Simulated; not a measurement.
# Ir2Pt: one candidate structure, part 2 of 2

Aim: relax Ir2Pt from this start, TbCd2 type (P6/mmm, No. 191), and see where it ends.

DFT PBE, scalar-relativistic, plane waves, PAW.

## (4) Relaxing cell and atoms

input.yaml

```yaml
crystal:
  lattice:
    - [4.3919990958, 0.0, 0.0]
    - [-2.1959995479, 3.8035827904, 0.0]
    - [0.0, 0.0, 2.7592231754]
  atoms:
    - { symbol: Ir, position: [0.3333333333, 0.6666666667, 0.5] }
    - { symbol: Ir, position: [0.6666666667, 0.3333333333, 0.5] }
    - { symbol: Pt, position: [0.0, 0.0, 0.0] }
basis:
  ecutwfc: 420
kpoints:
  mp_grid: { grid: [12, 12, 16] }
hamiltonian:
  xc: pbe
scf:
  occupations: { method: gaussian, width: 0.1 }
output:
  forces: true
  stress: true
  eigenvalues: true
relax:
  adjacent_minimum: "off"
  f_tol: 0.01
  max_steps: 80
  cell: { stress_tol: 0.05 }
```

On the command line:

```console
$ dft run input.yaml --threads 1 --pin off --max-ram 2560MiB --backend cpu --events-out ev --progress --plain --runs-dir out
```

The program printed:

```text
Warning: RAYON_NUM_THREADS=1 ignored (pool sized by the plan → 1); use --threads N
Engine: dft, x86_64-unknown-linux-gnu
Pseudopotentials: kind: paw
Pseudopotential: Ir, paw, valence charge 17, recommended cutoff 420 eV (normal), Ir.paw
Pseudopotential: Pt, paw, valence charge 18, recommended cutoff 420 eV (normal), Pt.paw
Functional definition: PBE
  parameter kappa = 0.804
  parameter beta = 0.06672455060314922
  exchange = pbe_x(kappa = kappa, mu = beta*pi^2/3)
  correlation = pbe_c(beta = beta)
Crystal: 3 atoms, lattice volume = 46.094 Å³
Basis set: ecut = 420 eV, 915 PW (Γ), exchange–correlation on 60×60×40 points (8 copies of the dense FFT grid, shifted against one another)
Bands: 32, of which v1, the nominal top of the filled ones, is band 26 counted from 1 (25 counted from 0)
Symmetry: 24 space group operations
Space group: P6/mmm (ITA 191), of the structure as read, at distance tolerance 3.6e-5 Å
k-points: 171 of 2304
Non-local potential: Ir, projectors of the file, l = 0: 3, l = 1: 2, l = 2: 2, l = 3: 1
Non-local potential: Pt, projectors of the file, l = 0: 3, l = 1: 2, l = 2: 2, l = 3: 1
PAW form: soft (Blöchl's): semilocal exchange-correlation on the pseudo side does not see the compensation charge
PAW one-centre angular grid: Ir, 590 points (default); XC on 64 Gauss nodes
PAW one-centre angular grid: Pt, 590 points (default); XC on 64 Gauss nodes
Initial density: superposition of atomic densities (neutral atoms: chi_scale 0, normalization atom), corrected by the library's trained network
Initial wavefunctions: pseudopotential atomic-orbital guess
Functional: x = pbe(κ = 0.804, μ = 0.2195149727645171), c = pbe(β = 0.06672455060314922)
SCF iter   1: F=—  HF=-36392.717858 eV  |F-HF|=—  |Δ(HF+E_count)|=         —  Δρ=1.06e-2  dr2=1.58e-2  ethr=1.77e-3  ⟨swp⟩=5.2  Hψ=18796  notcnv=0
preconditioner: auto → none  [metal: Δε(μ)=0.017 eV  Ē_g=7.821 eV  σ=0.100 eV  W_gap=0.10  n_scr=8 (ndim 8)  ℏωp=28.9 eV  f_vac=0.000  D(μ)=4.05/eV (n_scr^D=44)  sad-step TF]
SCF iter   2: F=—  HF=-36392.721559 eV  |F-HF|=—  |Δ(HF+E_count)|=   3.70e-3  Δρ=5.87e-3  dr2=6.15e-3  ethr=3.04e-5  ⟨swp⟩=2.1  Hψ=8172  notcnv=0
SCF iter   3: F=—  HF=-36392.722439 eV  |F-HF|=—  |Δ(HF+E_count)|=   8.79e-4  Δρ=4.42e-4  dr2=1.17e-4  ethr=1.18e-5  ⟨swp⟩=2.1  Hψ=7626  notcnv=0
SCF iter   4: F=—  HF=-36392.722431 eV  |F-HF|=—  |Δ(HF+E_count)|=   7.71e-6  Δρ=1.93e-4  dr2=1.17e-5  ethr=2.25e-7  ⟨swp⟩=2.1  Hψ=7653  notcnv=0
SCF iter   5: F=—  HF=-36392.722420 eV  |F-HF|=—  |Δ(HF+E_count)|=   1.14e-5  Δρ=2.18e-5  dr2=1.16e-7  ethr=2.24e-8  ⟨swp⟩=2.3  Hψ=8534  notcnv=0
SCF iter   6: F=-36392.722420 eV  HF=-36392.722420 eV  |F-HF|=5.76e-9  |Δ(HF+E_count)|=   2.39e-9  Δρ=5.88e-6  dr2=1.20e-8  ethr=1.92e-10  ⟨swp⟩=6.2  Hψ=19156  notcnv=0
SCF 1 converged in 6 iterations: F = -36392.722420 eV  dr2 = 1.20e-8
relax step   1: F+E_penalty+E_count = -36392.72241952 eV  Δ(F+E_penalty+E_count) = +0.000e0 eV  max|allowed force component| = 2.853e-17 eV/Å  Δτ_max = 0.0000 Å  P = -0.170 GPa  Ω = 46.094 Å³  (6 SCF iters, dr2 threshold 1.00e-7 eV, accepted)
Crystal: 3 atoms, lattice volume = 45.777 Å³
Basis set: ecut = 420 eV, 903 PW (Γ), exchange–correlation on 60×60×40 points (8 copies of the dense FFT grid, shifted against one another)
Initial density: handed on by an earlier stage of this run
Initial wavefunctions: those handed on with the density
iter 1 solved again at ethr=9.22e-6 eV; its pass at ethr=3.10e-3 eV (dr2=4.79e-3 eV) is discarded
SCF iter   1: F=—  HF=-36392.728772 eV  |F-HF|=—  |Δ(HF+E_count)|=         —  Δρ=3.95e-3  dr2=4.79e-3  ethr=9.22e-6  ⟨swp⟩=1.1  Hψ=28842  notcnv=0
preconditioner: auto → none  [metal: Δε(μ)=0.011 eV  Ē_g=7.873 eV  σ=0.100 eV  W_gap=0.06  n_scr=8 (ndim 8)  ℏωp=29.0 eV  f_vac=0.000  D(μ)=4.30/eV (n_scr^D=56)]
SCF iter   2: F=—  HF=-36392.727699 eV  |F-HF|=—  |Δ(HF+E_count)|=   1.07e-3  Δρ=1.17e-3  dr2=2.70e-4  ethr=9.21e-6  ⟨swp⟩=1.8  Hψ=7848  notcnv=0
SCF iter   3: F=—  HF=-36392.727670 eV  |F-HF|=—  |Δ(HF+E_count)|=   2.91e-5  Δρ=3.69e-4  dr2=2.59e-5  ethr=5.20e-7  ⟨swp⟩=1.0  Hψ=5472  notcnv=0
SCF iter   4: F=—  HF=-36392.727671 eV  |F-HF|=—  |Δ(HF+E_count)|=   1.44e-6  Δρ=4.08e-5  dr2=6.48e-7  ethr=4.97e-8  ⟨swp⟩=1.1  Hψ=5495  notcnv=0
iter 5 did not close the SCF: its close was put off for the readings that it lacked (scf_convergence_deferred on its scf_iter line)
SCF iter   5: F=-36392.727671 eV  HF=-36392.727671 eV  |F-HF|=1.06e-8  |Δ(HF+E_count)|=   6.03e-8  Δρ=1.10e-5  dr2=2.34e-8  ethr=1.25e-9  ⟨swp⟩=2.3  Hψ=8323  notcnv=0
SCF iter   6: F=-36392.727671 eV  HF=-36392.727671 eV  |F-HF|=2.33e-10  |Δ(HF+E_count)|=   1.03e-9  Δρ=1.02e-6  dr2=3.30e-10  ethr=4.51e-11  ⟨swp⟩=1.8  Hψ=15666  notcnv=0
SCF 2 converged in 6 iterations: F = -36392.727671 eV  dr2 = 3.30e-10
relax step   2: F+E_penalty+E_count = -36392.72767138 eV  Δ(F+E_penalty+E_count) = -5.252e-3 eV  max|allowed force component| = 4.703e-17 eV/Å  Δτ_max = 0.0000 Å  P = +1.168 GPa  Ω = 45.777 Å³  energy of the carried Pulay correction = +7.745e-5 eV  (6 SCF iters, dr2 threshold 3.00e-7 eV, accepted)
Crystal: 3 atoms, lattice volume = 46.137 Å³
iter 1 solved again at ethr=4.74e-6 eV; its pass at ethr=3.10e-3 eV (dr2=2.46e-3 eV) is discarded
SCF iter   1: F=—  HF=-36392.730162 eV  |F-HF|=—  |Δ(HF+E_count)|=         —  Δρ=1.90e-3  dr2=2.55e-3  ethr=4.74e-6  ⟨swp⟩=1.9  Hψ=25535  notcnv=0
preconditioner: auto → none  [metal: Δε(μ)=0.002 eV  Ē_g=7.798 eV  σ=0.100 eV  W_gap=0.01  n_scr=8 (ndim 8)  ℏωp=28.9 eV  f_vac=0.000  D(μ)=4.24/eV (n_scr^D=56)]
SCF iter   2: F=—  HF=-36392.729869 eV  |F-HF|=—  |Δ(HF+E_count)|=   2.92e-4  Δρ=6.17e-4  dr2=2.92e-4  ethr=4.74e-6  ⟨swp⟩=1.0  Hψ=5472  notcnv=0
SCF iter   3: F=—  HF=-36392.729831 eV  |F-HF|=—  |Δ(HF+E_count)|=   3.78e-5  Δρ=1.53e-4  dr2=2.03e-5  ethr=5.61e-7  ⟨swp⟩=1.0  Hψ=5473  notcnv=0
iter 4 did not close the SCF: its close was put off for the readings that it lacked (scf_convergence_deferred on its scf_iter line)
SCF iter   4: F=-36392.729829 eV  HF=-36392.729829 eV  |F-HF|=1.66e-7  |Δ(HF+E_count)|=   2.20e-6  Δρ=2.86e-5  dr2=2.64e-7  ethr=3.91e-8  ⟨swp⟩=1.3  Hψ=5603  notcnv=0
iter 5 did not close the SCF: its close was put off for the readings that it lacked (scf_convergence_deferred on its scf_iter line)
SCF iter   5: F=-36392.729829 eV  HF=-36392.729829 eV  |F-HF|=1.29e-9  |Δ(HF+E_count)|=   6.57e-8  Δρ=8.37e-6  dr2=8.40e-9  ethr=5.07e-10  ⟨swp⟩=2.0  Hψ=7959  notcnv=0
SCF iter   6: F=-36392.729829 eV  HF=-36392.729829 eV  |F-HF|=1.24e-10  |Δ(HF+E_count)|=  8.22e-10  Δρ=1.14e-6  dr2=2.81e-10  ethr=1.62e-11  ⟨swp⟩=1.5  Hψ=16924  notcnv=0
SCF 3 converged in 6 iterations: F = -36392.729829 eV  dr2 = 2.81e-10
relax step   3: F+E_penalty+E_count = -36392.72982920 eV  Δ(F+E_penalty+E_count) = -2.158e-3 eV  max|allowed force component| = 6.553e-17 eV/Å  Δτ_max = 0.0000 Å  P = -0.950 GPa  Ω = 46.137 Å³  energy of the carried Pulay correction = -6.863e-5 eV  (6 SCF iters, dr2 threshold 3.00e-7 eV, accepted)
Crystal: 3 atoms, lattice volume = 45.972 Å³
iter 1 solved again at ethr=1.09e-6 eV; its pass at ethr=3.10e-3 eV (dr2=5.65e-4 eV) is discarded
SCF iter   1: F=—  HF=-36392.730412 eV  |F-HF|=—  |Δ(HF+E_count)|=         —  Δρ=7.37e-4  dr2=5.73e-4  ethr=1.09e-6  ⟨swp⟩=2.8  Hψ=23430  notcnv=0
preconditioner: auto → none  [metal: Δε(μ)=0.004 eV  Ē_g=7.832 eV  σ=0.100 eV  W_gap=0.02  n_scr=8 (ndim 8)  ℏωp=29.0 eV  f_vac=0.000  D(μ)=4.24/eV (n_scr^D=56)]
SCF iter   2: F=—  HF=-36392.730369 eV  |F-HF|=—  |Δ(HF+E_count)|=   4.27e-5  Δρ=2.86e-4  dr2=8.79e-5  ethr=1.09e-6  ⟨swp⟩=1.0  Hψ=5472  notcnv=0
SCF iter   3: F=—  HF=-36392.730350 eV  |F-HF|=—  |Δ(HF+E_count)|=   1.87e-5  Δρ=6.71e-5  dr2=3.75e-6  ethr=1.69e-7  ⟨swp⟩=1.0  Hψ=5472  notcnv=0
iter 4 did not close the SCF: its close was put off for the readings that it lacked (scf_convergence_deferred on its scf_iter line)
SCF iter   4: F=-36392.730350 eV  HF=-36392.730350 eV  |F-HF|=1.37e-8  |Δ(HF+E_count)|=   4.86e-7  Δρ=1.04e-5  dr2=2.69e-8  ethr=7.21e-9  ⟨swp⟩=2.4  Hψ=8143  notcnv=0
iter 5 did not close the SCF: its close was put off for the readings that it lacked (scf_convergence_deferred on its scf_iter line)
SCF iter   5: F=-36392.730350 eV  HF=-36392.730350 eV  |F-HF|=5.09e-11  |Δ(HF+E_count)|=   4.40e-9  Δρ=2.71e-6  dr2=1.04e-9  ethr=5.17e-11  ⟨swp⟩=2.2  Hψ=9015  notcnv=0
SCF iter   6: F=-36392.730350 eV  HF=-36392.730350 eV  |F-HF|=0.00e0  |Δ(HF+E_count)|=  3.78e-10  Δρ=2.44e-7  dr2=1.15e-11  ethr=2.01e-12  ⟨swp⟩=1.0  Hψ=11745  notcnv=0
SCF 4 converged in 6 iterations: F = -36392.730350 eV  dr2 = 1.15e-11
relax step   4: F+E_penalty+E_count = -36392.73034961 eV  Δ(F+E_penalty+E_count) = -5.204e-4 eV  max|allowed force component| = 3.855e-17 eV/Å  Δτ_max = 0.0000 Å  P = +0.104 GPa  Ω = 45.972 Å³  energy of the carried Pulay correction = +1.116e-5 eV  (6 SCF iters, dr2 threshold 3.00e-7 eV, accepted)
Crystal: 3 atoms, lattice volume = 45.986 Å³
iter 1 solved again at ethr=1.31e-8 eV; its pass at ethr=3.10e-3 eV (dr2=6.80e-6 eV) is discarded
SCF iter   1: F=—  HF=-36392.730364 eV  |F-HF|=—  |Δ(HF+E_count)|=         —  Δρ=1.00e-4  dr2=6.33e-6  ethr=1.31e-8  ⟨swp⟩=2.1  Hψ=22896  notcnv=0
preconditioner: auto → none  [metal: Δε(μ)=0.007 eV  Ē_g=7.830 eV  σ=0.100 eV  W_gap=0.04  n_scr=8 (ndim 8)  ℏωp=29.0 eV  f_vac=0.000  D(μ)=4.23/eV (n_scr^D=56)]
SCF iter   2: F=—  HF=-36392.730355 eV  |F-HF|=—  |Δ(HF+E_count)|=   8.55e-6  Δρ=3.89e-5  dr2=9.92e-7  ethr=1.22e-8  ⟨swp⟩=1.0  Hψ=5472  notcnv=0
SCF iter   3: F=—  HF=-36392.730355 eV  |F-HF|=—  |Δ(HF+E_count)|=   1.30e-7  Δρ=1.22e-5  dr2=8.62e-8  ethr=1.91e-9  ⟨swp⟩=1.0  Hψ=5473  notcnv=0
iter 4 did not close the SCF: its close was put off for the readings that it lacked (scf_convergence_deferred on its scf_iter line)
SCF iter   4: F=-36392.730355 eV  HF=-36392.730355 eV  |F-HF|=2.84e-10  |Δ(HF+E_count)|=   1.58e-8  Δρ=1.71e-6  dr2=6.22e-10  ethr=1.66e-10  ⟨swp⟩=2.0  Hψ=7650  notcnv=0
iter 5 did not close the SCF: its close was put off for the readings that it lacked (scf_convergence_deferred on its scf_iter line)
SCF iter   5: F=-36392.730355 eV  HF=-36392.730355 eV  |F-HF|=7.28e-12  |Δ(HF+E_count)|=  2.33e-10  Δρ=3.28e-7  dr2=1.67e-11  ethr=1.20e-12  ⟨swp⟩=2.0  Hψ=9238  notcnv=0
SCF iter   6: F=-36392.730355 eV  HF=-36392.730355 eV  |F-HF|=7.28e-12  |Δ(HF+E_count)|=  7.28e-12  Δρ=1.02e-7  dr2=2.66e-12  ethr=1.00e-12  ⟨swp⟩=1.0  Hψ=11628  notcnv=0
SCF 5 converged in 6 iterations: F = -36392.730355 eV  dr2 = 2.66e-12
relax step   5: F+E_penalty+E_count = -36392.73035496 eV  Δ(F+E_penalty+E_count) = -5.350e-6 eV  max|allowed force component| = 5.705e-17 eV/Å  Δτ_max = 0.0000 Å  P = -0.001 GPa  Ω = 45.986 Å³  energy of the carried Pulay correction = +2.793e-6 eV  (6 SCF iters, dr2 threshold 6.52e-8 eV, accepted)
Initial wavefunctions: pseudopotential atomic-orbital guess (no wavefunctions were taken with the density)
iter 1 solved again at ethr=2.48e-8 eV; its pass at ethr=3.10e-3 eV (dr2=1.29e-5 eV) is discarded
SCF iter   1: F=—  HF=-36392.730346 eV  |F-HF|=—  |Δ(HF+E_count)|=         —  Δρ=5.55e-5  dr2=9.60e-8  ethr=2.48e-8  ⟨swp⟩=3.1  Hψ=32689  notcnv=0
SCF iter   2: F=—  HF=-36392.730342 eV  |F-HF|=—  |Δ(HF+E_count)|=   4.20e-6  Δρ=2.64e-5  dr2=1.69e-8  ethr=1.85e-10  ⟨swp⟩=3.0  Hψ=10686  notcnv=0
SCF iter   3: F=—  HF=-36392.730343 eV  |F-HF|=—  |Δ(HF+E_count)|=   5.00e-7  Δρ=4.08e-6  dr2=3.85e-10  ethr=3.24e-11  ⟨swp⟩=2.3  Hψ=8014  notcnv=0
iter 4 did not close the SCF: its close was put off for the readings that it lacked (scf_convergence_deferred on its scf_iter line)
SCF iter   4: F=-36392.730343 eV  HF=-36392.730343 eV  |F-HF|=4.37e-11  |Δ(HF+E_count)|=   1.27e-8  Δρ=3.83e-7  dr2=2.66e-11  ethr=1.00e-12  ⟨swp⟩=2.2  Hψ=7433  notcnv=0
iter 5 did not close the SCF: its close was put off for the readings that it lacked (scf_convergence_deferred on its scf_iter line)
SCF iter   5: F=-36392.730343 eV  HF=-36392.730343 eV  |F-HF|=1.46e-11  |Δ(HF+E_count)|=  5.82e-11  Δρ=6.55e-8  dr2=1.26e-12  ethr=1.00e-12  ⟨swp⟩=1.0  Hψ=5472  notcnv=0
iter 6 did not close the SCF: its close was put off for the readings that it lacked (scf_convergence_deferred on its scf_iter line)
SCF iter   6: F=-36392.730343 eV  HF=-36392.730343 eV  |F-HF|=7.28e-12  |Δ(HF+E_count)|=  7.28e-12  Δρ=1.60e-8  dr2=6.10e-14  ethr=1.00e-12  ⟨swp⟩=1.0  Hψ=5472  notcnv=0
iter 7 did not close the SCF: its close was put off for the readings that it lacked (scf_convergence_deferred on its scf_iter line)
SCF iter   7: F=-36392.730343 eV  HF=-36392.730343 eV  |F-HF|=1.46e-11  |Δ(HF+E_count)|=  1.46e-11  Δρ=3.55e-9  dr2=3.04e-15  ethr=1.00e-12  ⟨swp⟩=1.0  Hψ=5472  notcnv=0
SCF iter   8: F=-36392.730343 eV  HF=-36392.730343 eV  |F-HF|=1.46e-11  |Δ(HF+E_count)|=  1.46e-11  Δρ=5.28e-10  dr2=3.10e-17  ethr=1.00e-12  ⟨swp⟩=2.0  Hψ=14162  notcnv=0
SCF 6 converged in 8 iterations: F = -36392.730343 eV  dr2 = 3.10e-17
relax step   6: F+E_penalty+E_count = -36392.73034267 eV  Δ(F+E_penalty+E_count) = +1.229e-5 eV  max|allowed force component| = 6.014e-17 eV/Å  Δτ_max = 0.0000 Å  P = -0.002 GPa  Ω = 45.986 Å³  stress off target by 5.11e-3 GPa  SCF on the basis re-selected at this cell (its energy is not comparable with the rows above)  (8 SCF iters)
basis re-selected at this cell: Δ(F+E_penalty+E_count) = +1.229e-5 eV, ΔP = -0.000 GPa vs the last step (what re-selecting the basis moved, of the pressure what is left beyond the Pulay correction that the steps carried, after the strain that the cell walked since its last selection, with what the two solves' SCF thresholds leave and, on support functions, any second-order correction that the steps lacked; it is no measure of the basis error at this ecutwfc). This SCF's stress stands 5.11e-3 GPa from its target on what of the cell is left free (relax.cell.stress_tol is 5.00e-2 GPa) and its largest allowed force component is 6.01e-17 eV/Å (relax.f_tol is 1.00e-2 eV/Å): within both
SCF converged after 8 iterations
Free energy (F): -36392.730343 eV
Harris-Foulkes:  -36392.730343 eV  (|F-HF|=1.46e-11)
Internal energy: -36392.709197 eV  (E = F + TS)
E sigma→0 (E₀):  -36392.719770 eV
Entropy (-TS):   -0.021146 eV (-7.049 meV/atom)
Fermi energy:    23.167809 eV
--- Per-component energies (eV) ---
  E_band       = -372.178839
  E_kinetic    = 1881.056091
  E_local      = -3826.378513  (includes V_loc(G=0)·N_el)
  E_nonlocal   = 346.140654
  E_hartree    = 1440.236392
  E_xc         = -796.291057
  E_vxc        = -901.093799  (∫ρ·V_xc dr)
  E_paw        = -27900.925727  (= ΣΔE_a)
  E_vpaw       = -752.376389  (= ΣTr[D̂ρ^β])
  E_aug_tail   = 0.000334  (compensation charges beyond the density's cutoff)
  E_ewald      = -7536.547370
  E_smearing   = -0.021146  (= −TS)
  E_closure    = 0.000000  (closes the sum)
  Σ components = -36392.730343   (vs F -36392.730343, Δ=0.00e0)
--- Forces (eV/Å), atoms counted from 1 ---
  atom   1  Ir     0.00000000    -0.00000000    -0.00000000
  atom   2  Ir     0.00000000     0.00000000     0.00000000
  atom   3  Pt    -0.00000000     0.00000000     0.00000000
  max |Σ_I F_I| component: 2.78e-17 eV/Å
--- Stress (GPa, compression-positive) ---
       -0.005114      -0.000000      -0.000000
       -0.000000      -0.005114       0.000000
       -0.000000      -0.000000       0.005000
  P = ⅓ Tr σ = -0.0017 GPa (-0.017 kbar)
--- Band table (eV; the first three rows and the last of 171) ---
  k-point 0: bands = ["-75.3528", "-69.3163", "-69.2388", "-29.5553", "-29.5553", "-29.4875", "-26.5208", "-26.5208", "-25.9931", "-25.9931", "-25.8164", "-25.7097", "12.9735", "16.5905", "18.8482", "18.8482", "18.8491", "19.0402", "19.0402", "19.2618", "20.1922", "20.1922", "20.8738", "20.8738", "21.4084", "21.4084", "24.0780", "24.0780", "28.4637", "30.3528", "31.0293", "31.0293"]
  k-point 1: bands = ["-75.3523", "-69.3155", "-69.2381", "-29.5540", "-29.5540", "-29.4990", "-26.5192", "-26.5192", "-25.9921", "-25.9921", "-25.8321", "-25.7243", "13.0808", "16.7071", "18.7564", "18.7564", "18.9286", "18.9286", "19.0161", "19.3668", "20.1617", "20.1617", "20.9245", "20.9245", "21.4882", "21.4882", "23.9989", "23.9989", "28.4319", "30.3746", "31.1138", "31.1138"]
  k-point 2: bands = ["-75.3507", "-69.3133", "-69.2360", "-29.5504", "-29.5504", "-29.5318", "-26.5146", "-26.5146", "-25.9892", "-25.9892", "-25.8766", "-25.7657", "13.3935", "17.0389", "18.4973", "18.4973", "18.6461", "18.6461", "19.5096", "19.6830", "20.1194", "20.1194", "21.0247", "21.0247", "21.6765", "21.6765", "23.8028", "23.8028", "28.3408", "30.4381", "31.3384", "31.3384"]
  k-point 170: bands = ["-75.3385", "-69.2575", "-69.2575", "-29.7898", "-29.5245", "-29.5245", "-26.5313", "-26.2244", "-26.2244", "-26.1498", "-26.1498", "-25.9042", "16.2813", "17.3851", "17.3851", "17.8452", "18.6078", "18.6078", "19.3886", "19.3886", "20.1055", "20.1055", "21.7825", "22.9269", "24.3365", "24.3489", "24.6182", "24.6182", "27.8586", "27.8586", "28.7699", "29.4217"]
--- Relaxed structure (5 steps of the walk, 5 accepted, 1 SCFs on fresh bases) ---
  F+E_penalty+E_count = -36392.73034267 eV   max|allowed force component| = 6.014e-17 eV/Å   (the final SCF, on the basis selected at the relaxed cell)
  cell:  # Å, volume = 45.9863 Å³
    - [4.413428964786145, -2.4574471105279754e-36, 0.0]
    - [-2.2067144823930724, 3.822141601302858, 0.0]
    - [0.0, 0.0, 2.726121019409983]
  atoms:
    - { symbol: Ir, position: [0.3333333333333333, 0.6666666666666666, 0.5000000000000001] }
    - { symbol: Ir, position: [0.6666666666666666, 0.3333333333333333, 0.5000000000000001] }
    - { symbol: Pt, position: [-2.5880813548039855e-35, 9.14236314112482e-36, 0.0] }
```

Wall time 70 s (1 thread of Intel Xeon Platinum 8375C at 2.90GHz (Ice Lake), shared host); peak memory 0.54 GiB.

The steps of the relaxation:

```csv
step,energy from step 1 (eV/cell),largest force component (eV/Å),pressure (GPa),volume (Å³)
1,0.0000,0.0000,-0.17,46.09
2,-0.0053,0.0000,1.17,45.78
3,-0.0074,0.0000,-0.95,46.14
4,-0.0079,0.0000,0.10,45.97
5,-0.0079,0.0000,0.00,45.99
6,-0.0079,0.0000,0.00,45.99
```

Step 1 is the start. Step 6 repeats the geometry before it on a plane-wave basis chosen anew for that cell, so its energy need not be comparable with the rows above.

|  | before | after | change |
| --- | --- | --- | --- |
| a (Å) | 4.392 | 4.413 | +0.5 % |
| b (Å) | 4.392 | 4.413 | +0.5 % |
| c (Å) | 2.759 | 2.726 | -1.2 % |
| volume (Å³/atom) | 15.36 | 15.33 | -0.2 % |
| shortest distance (Å) | 2.536 | 2.548 | +0.5 % |
| space group (0.01 Å) | P6/mmm | P6/mmm | same |

The run keeps the 24 symmetry operations of the start, so it could not have lowered the symmetry.

## (5) Results

The summary covers parts 1 to 2. Changes of volume or cell count from the first structure of part 1.

Formation energies count from the elements, computed with the same settings in runs not shown here.

| quantity | value |
| --- | --- |
| cell | a = 4.413 Å, b = 4.413 Å, c = 2.726 Å, α = 90.00°, β = 90.00°, γ = 120.00° |
| space group | P6/mmm (No. 191) |
| volume | 15.33 Å³/atom |
| gap on the mesh | none (metal) |
| formation energy from the elements | +0.308 eV/atom |

What this shows: The space group stayed P6/mmm, and from the first guess the volume went from 12.97 to 15.33 Å³/atom. The formation energy of +0.31 eV/atom is positive, so the elements lie lower than this structure; another structure of the compound can lie lower. The runs treat Ir, Pt without spin-orbit coupling.
